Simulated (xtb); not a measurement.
**GeN2H4Cl2 (SMILES [NH2][Ge]([NH2])([Cl])[Cl]): GFN2-xTB**

Aim: a structure relaxation of GeN2H4Cl2. 

The results are computed with xtb 6.7.1 later snapshot.

2 further runs of the same task are left out: 2 set aside as unsound or not needed.

### 1 The structure to begin with

The species is GeN2H4Cl2 (9 atoms), meant as a singlet with charge 0. As SMILES, `[NH2][Ge]([NH2])([Cl])[Cl]`. Geometry: relaxed at PBE0-D4/def2-TZVP. This is one conformer, not always the lowest. The run starts from this shape.

Bond lengths: N1–Ge2 1.804 Å, Ge2–N3 1.804 Å, Ge2–Cl4 2.150 Å, Ge2–Cl5 2.150 Å, N1–H6 1.011 Å, N1–H7 1.010 Å, N3–H8 1.010 Å, N3–H9 1.011 Å. Some angles: N1–Ge2–N3 108.3°, N1–Ge2–Cl4 116.5°, N1–Ge2–Cl5 105.0°, N3–Ge2–Cl4 105.0°, N3–Ge2–Cl5 116.5°, Cl4–Ge2–Cl5 106.0°, Ge2–N1–H6 114.4°, Ge2–N1–H7 114.8°, Ge2–N3–H8 114.8°, Ge2–N3–H9 114.4°.

### 2 A structure relaxation at GFN2-xTB

Contents of xtb.inp:

```
$chrg 0
$spin 0
$end
```

Contents of geom.xyz:

```xyz
9

N     -0.262400     1.546900    -0.188400
Ge     0.078000    -0.214300    -0.384400
N      0.091900    -0.973400     1.252500
Cl    -1.359000    -1.348000    -1.512900
Cl     1.914400    -0.306800    -1.499100
H     -1.165600     1.756100     0.214100
H     -0.112000     2.102100    -1.018500
H      0.089700    -1.983300     1.250800
H      0.813600    -0.625600     1.868700
```

The run is started by

```console
$ xtb --opt vtight -I xtb.inp -- geom.xyz > run.log 2> xtb.err
```

What it wrote:

```text
* xtb version 6.7.1
[...]
          :  # basis functions                  42          :
[...]
          :  # electrons                        32          :
[...]
          :  Hamiltonian                  GFN2-xTB          :
[...]
          :  net charge                          0          :
          :  unpaired electrons                  0          :
[...]
   *** convergence criteria satisfied after 13 iterations ***
[...]
   *** GEOMETRY OPTIMIZATION CONVERGED AFTER 11 ITERATIONS ***
[...]
   *** convergence criteria satisfied after 3 iterations ***
[...]
         ::                     SUMMARY                     ::
         :::::::::::::::::::::::::::::::::::::::::::::::::::::
         :: total energy             -19.015997841412 Eh    ::
         :: gradient norm              0.000046570935 Eh/a0 ::
         :: HOMO-LUMO gap              5.602979524619 eV    ::
         ::.................................................::
         :: SCC energy               -19.111207161643 Eh    ::
         :: -> isotropic ES            0.017677842810 Eh    ::
         :: -> anisotropic ES          0.000347578266 Eh    ::
         :: -> anisotropic XC          0.006075826988 Eh    ::
         :: -> dispersion             -0.007134211668 Eh    ::
         :: repulsion energy           0.095209320231 Eh    ::
         :: add. restraining           0.000000000000 Eh    ::
         :: total charge              -0.000000000000 e     ::
         :::::::::::::::::::::::::::::::::::::::::::::::::::::
[...]
        16        2.0000           -0.4101925             -11.1619 (HOMO)
        17                         -0.2042868              -5.5589 (LUMO)
[...]
     #   Z          covCN         q      C6AA      α(0)
     1   7          2.553    -0.364    29.408     8.054
     2  32          3.301     0.338   181.137    24.979
     3   7          2.553    -0.364    29.409     8.054
     4  17          0.816    -0.170   104.392    15.630
     5  17          0.816    -0.170   104.393    15.630
     6   1          0.861     0.184     1.190     1.708
     7   1          0.861     0.181     1.210     1.723
     8   1          0.861     0.181     1.210     1.723
     9   1          0.861     0.184     1.190     1.709
[...]
     #   Z sym  total        # sym  WBO       # sym  WBO       # sym  WBO
 ---------------------------------------------------------------------------
     1   7      3.197 --     2      1.057     7      0.940     6      0.938
                             4      0.101
     2  32      4.288 --     1      1.057     3      1.057     4      1.045
                             5      1.045
     3   7      3.197 --     2      1.057     8      0.940     9      0.938
                             5      0.101
     4  17      1.315 --     2      1.045     1      0.101
     5  17      1.315 --     2      1.045     3      0.101
     6   1      0.966 --     1      0.938
     7   1      0.967 --     1      0.940
     8   1      0.967 --     3      0.940
     9   1      0.966 --     3      0.938
 ---------------------------------------------------------------------------
[...]
molecular dipole:
                 x           y           z       tot (Debye)
 q only:       -0.145       0.445       0.814
   full:       -0.117       0.360       0.658       1.930
molecular quadrupole (traceless):
[...]
          | TOTAL ENERGY              -19.015997841412 Eh   |
          | GRADIENT NORM               0.000046570935 Eh/α |
          | HOMO-LUMO GAP               5.602979524619 eV   |
           -------------------------------------------------
[...]
```

Standard error:

```text
normal termination of xtb
```

It also wrote xtbopt.xyz:

```text
9
 energy: -19.015997841412 gnorm: 0.000046570935 xtb: 6.7.1
N           -0.25960298050216        1.52480979681477       -0.20262212556839
Ge           0.08651007108392       -0.24053077829574       -0.43269395376846
N            0.09626715859086       -0.97328239745515        1.22626860617070
Cl          -1.38733149899256       -1.29852605651071       -1.53541257838535
Cl           1.94033392012401       -0.34874859126025       -1.46197386513174
H           -1.13223922771204        1.73778333625487        0.25902888660983
H           -0.16427214142886        2.11706878138614       -1.01541298339893
H            0.13638242364615       -1.98132659097913        1.27847631925212
H            0.77255227519069       -0.58354749995479        1.86714169422021
```

It took 0.13 s on 1 thread of Arm Neoverse N1, shared host.

Steps, from the record of the run:

| step | energy from the first frame kept (eV) |
| --- | --- |
| 0 | 0.0000 |
| 1 | -0.0190 |
| 2 | -0.0221 |
| 3 | -0.0229 |
| 4 | -0.0232 |
| 5 | -0.0233 |
| 6 | -0.0234 |
| 7 | -0.0235 |
| 8 | -0.0235 |
| 9 | -0.0235 |
| 10 | -0.0235 |

After the run. Bond lengths: N1–Ge2 1.814 Å, Ge2–N3 1.814 Å, Ge2–Cl4 2.123 Å, Ge2–Cl5 2.123 Å, N1–H6 1.010 Å, N1–H7 1.010 Å, N3–H8 1.010 Å, N3–H9 1.010 Å. Some angles: N1–Ge2–N3 106.2°, N1–Ge2–Cl4 114.7°, N1–Ge2–Cl5 106.1°, N3–Ge2–Cl4 106.1°, N3–Ge2–Cl5 114.7°, Cl4–Ge2–Cl5 109.2°, Ge2–N1–H6 115.4°, Ge2–N1–H7 116.8°, Ge2–N3–H8 116.8°, Ge2–N3–H9 115.3°.

### 3 What came out

At GFN2-xTB:

| quantity | value |
| --- | --- |
| total energy at the end | -19.01600 Eh |
| dipole moment | 1.93 D |
| HOMO energy | -11.16 eV |
| LUMO energy | -5.56 eV |
| HOMO–LUMO gap | 5.60 eV |
| dispersion energy | -18.73 kJ/mol |
| mean polarisability (D4 model) | 79.2 bohr³ |

What this shows: At the final geometry: Bond lengths: N1–Ge2 1.814 Å, Ge2–N3 1.814 Å, Ge2–Cl4 2.123 Å, Ge2–Cl5 2.123 Å, N1–H6 1.010 Å, N1–H7 1.010 Å, N3–H8 1.010 Å, N3–H9 1.010 Å. Some angles: N1–Ge2–N3 106.2°, N1–Ge2–Cl4 114.7°, N1–Ge2–Cl5 106.1°, N3–Ge2–Cl4 106.1°, N3–Ge2–Cl5 114.7°, Cl4–Ge2–Cl5 109.2°, Ge2–N1–H6 115.4°, Ge2–N1–H7 116.8°, Ge2–N3–H8 116.8°, Ge2–N3–H9 115.3°. The optimisation took 11 steps and changed the energy by -0.024 eV. Mulliken charges run from -0.36 on N3 to +0.34 on Ge2.
